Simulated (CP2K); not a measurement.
**GeF2 (SMILES [F][Ge][F]): AM1**

What is the energy change on altering one bond length of GeF2 at AM1? 

The results are computed with CP2K 2026.2.

7 further runs of the same task are left out: 2 that didn't finish, 5 set aside as unsound or not needed.

**1. Starting point**

GeF2 has 3 atoms, charge 0, and is taken as a singlet. As SMILES, `[F][Ge][F]`. Geometry: relaxed at PBE0-D4/def2-TZVP.

Bond lengths: F1–Ge2 1.745 Å, Ge2–F3 1.745 Å. Angles: F1–Ge2–F3 97.2°.

**2. The energy at AM1**

gas.inp reads:

```
&GLOBAL
   PROJECT gas
   RUN_TYPE ENERGY
   PRINT_LEVEL MEDIUM
&END

&FORCE_EVAL
   METHOD QUICKSTEP
   &DFT
      CHARGE 0
      MULTIPLICITY 1
      &QS
         METHOD AM1
         EPS_DEFAULT 1.0E-10
         &SE
            &COULOMB
               CUTOFF [angstrom] 50
               RC_RANGE [angstrom] 0
            &END
            &EXCHANGE
               CUTOFF [angstrom] 50
               RC_RANGE [angstrom] 0
            &END
         &END
      &END
      &POISSON
         PERIODIC NONE
         POISSON_SOLVER ANALYTIC
      &END
      &SCF
         SCF_GUESS ATOMIC
         EPS_SCF 1.0E-06
         MAX_SCF 80
         ADDED_MOS 2
         &DIAGONALIZATION
            ALGORITHM STANDARD
         &END
         &MIXING
            METHOD DIRECT_P_MIXING
            ALPHA 0.4
         &END
      &END
      &PRINT
         &MOMENTS
            PERIODIC F
            REFERENCE COM
            MAX_MOMENT 1
         &END
         &MO ON
            ENERGIES T
            OCCUPATION_NUMBERS T
            NDIGITS 6
            &EACH
               QS_SCF 0
            &END
            ADD_LAST NUMERIC
         &END
         &HIRSHFELD OFF
         &END
      &END
   &END
   &SUBSYS
      &CELL
         ABC [angstrom] 9.3 10.4 8.8
         PERIODIC NONE
      &END
      &COORD
         F     -0.675900    -1.101800    -0.497500
         Ge     0.637500    -0.295200     0.320200
         F      0.027600     1.332100     0.164100
      &END
      &TOPOLOGY
         &CENTER_COORDINATES
         &END
      &END
   &END
&END
```

Started as:

```sh
$ OMP_NUM_THREADS=1 cp2k.psmp -i gas.inp > gas.out 2>&1
```

Output:

```text
CP2K| version string:                                       CP2K version 2026.2
[...]
 GLOBAL| Method name                                                        CP2K
[...]
 GLOBAL| Run type                                                         ENERGY
[...]
                             - Atoms:                                          3
[...]
                             - Spherical basis functions:                     12
[...]
 Number of electrons:                                                         18
[...]
     1 P_Mix/Diag. 0.40E+00    0.0     0.75868136       -36.7035374757 -3.67E+01
[...]
    15 DIIS/Diag.  0.19E-06    0.0     0.00000049       -38.7323830705 -7.30E-11
  *** SCF run converged in    15 steps ***
  Core-core repulsion energy [eV]:                            653.59925423024492
  Core Hamiltonian energy [eV]:                             -1810.35143834436099
  Two-electron integral energy [eV]:                          205.58088140492180
  Electronic energy [eV]:                                   -1707.56099764190026
  Total energy [eV]:                                        -1053.96174341165533
  Atomic reference energy [eV]:                              1048.80902975029062
  Heat of formation [kcal/mol]:                              -118.82440926641715
[...]
 SE_DIPOLE| Moment [Debye]         -1.10079352       0.46988045      -0.55733335
 SE_DIPOLE| Derivative [a.u.]       0.00000000       0.00000000       0.00000000
 ENERGY| Total FORCE_EVAL ( QS ) energy [hartree]            -38.732383070540322
[...]
```

Run time: 0.26 s. Hardware: 1 thread of Arm Neoverse V1, shared host.

**3. The distorted shape**

calc.inp reads:

```
&GLOBAL
 PROJECT calc
 RUN_TYPE ENERGY
 PRINT_LEVEL MEDIUM
&END GLOBAL
&FORCE_EVAL
 METHOD QS
 &DFT
  CHARGE 0
  MULTIPLICITY 1
  &QS
   METHOD AM1
   EPS_DEFAULT 1.0E-10
   &SE
    &COULOMB
     CUTOFF [angstrom] 50
     RC_RANGE [angstrom] 0
    &END COULOMB
    &EXCHANGE
     CUTOFF [angstrom] 50
     RC_RANGE [angstrom] 0
    &END EXCHANGE
   &END SE
  &END QS
  &POISSON
   PERIODIC NONE
   POISSON_SOLVER ANALYTIC
  &END POISSON
  &SCF
   SCF_GUESS ATOMIC
   EPS_SCF 1.0E-06
   MAX_SCF 80
   ADDED_MOS 2
   &DIAGONALIZATION
    ALGORITHM STANDARD
   &END DIAGONALIZATION
   &MIXING
    METHOD DIRECT_P_MIXING
    ALPHA 0.4
   &END MIXING
  &END SCF
  &PRINT
   &MOMENTS
    PERIODIC F
    REFERENCE COM
    MAX_MOMENT 1
   &END MOMENTS
   &MO ON
    ENERGIES T
    OCCUPATION_NUMBERS T
    NDIGITS 6
    &EACH
     QS_SCF 0
    &END EACH
    ADD_LAST NUMERIC
   &END MO
   &HIRSHFELD OFF
   &END HIRSHFELD
  &END PRINT
 &END DFT
 &SUBSYS
  &CELL
   ABC [angstrom] 9.5 10.6 8.9
   PERIODIC NONE
  &END CELL
  &COORD
   F     -0.872912    -1.222792    -0.620157
   Ge     0.637500    -0.295200     0.320200
   F      0.027600     1.332100     0.164100
  &END COORD
  &TOPOLOGY
   &CENTER_COORDINATES
   &END CENTER_COORDINATES
  &END TOPOLOGY
 &END SUBSYS
&END FORCE_EVAL
```

Started as:

```sh
$ OMP_NUM_THREADS=1 cp2k.psmp -i calc.inp > calc.out 2>&1
```

Output:

```text
CP2K| version string:                                       CP2K version 2026.2
[...]
 GLOBAL| Method name                                                        CP2K
[...]
 GLOBAL| Run type                                                         ENERGY
[...]
                             - Atoms:                                          3
[...]
                             - Spherical basis functions:                     12
[...]
 Number of electrons:                                                         18
[...]
     1 P_Mix/Diag. 0.40E+00    0.0     0.76736856       -36.7874118567 -3.68E+01
[...]
    16 DIIS/Diag.  0.20E-06    0.0     0.00000033       -38.6884700786 -3.35E-12
  *** SCF run converged in    16 steps ***
  Core-core repulsion energy [eV]:                            615.58810631395181
  Core Hamiltonian energy [eV]:                             -1807.96123986195948
  Two-electron integral energy [eV]:                          279.21264683065004
  Electronic energy [eV]:                                   -1668.35491644663443
  Total energy [eV]:                                        -1052.76681013268262
  Atomic reference energy [eV]:                              1048.80902975029062
  Heat of formation [kcal/mol]:                               -91.26859104749893
[...]
 SE_DIPOLE| Moment [Debye]         -1.71458727      -0.08144373      -0.95894938
 SE_DIPOLE| Derivative [a.u.]       0.00000000       0.00000000       0.00000000
 ENERGY| Total FORCE_EVAL ( QS ) energy [hartree]            -38.688470078636946
[...]
```

Run time: 0.26 s. Hardware: 1 thread of Arm Neoverse V1, shared host.

**4. What came out**

At AM1:

| quantity | value |
| --- | --- |
| first shape: total energy | -38.73238 Eh |
| first shape: dipole moment | 1.32 D |
| first shape: HOMO energy | -9.35 eV |
| first shape: LUMO energy | -1.17 eV |
| first shape: HOMO–LUMO gap | 8.19 eV |
| first shape: heat of formation | -118.8 kcal/mol |
| distorted shape: total energy | -38.68847 Eh |
| distorted shape: dipole moment | 1.97 D |
| distorted shape: HOMO energy | -9.56 eV |
| distorted shape: LUMO energy | -1.58 eV |
| distorted shape: HOMO–LUMO gap | 7.98 eV |
| distorted shape: heat of formation | -91.3 kcal/mol |
| energy change with the F1–Ge2 bond stretched from 1.745 to 2.007 Å | 1.195 eV |

**Reading.** With the F1–Ge2 bond stretched from 1.745 to 2.007 Å the energy rises by 1.19 eV (115 kJ/mol). The first shape isn't relaxed at this level, so the change isn't measured from a minimum.
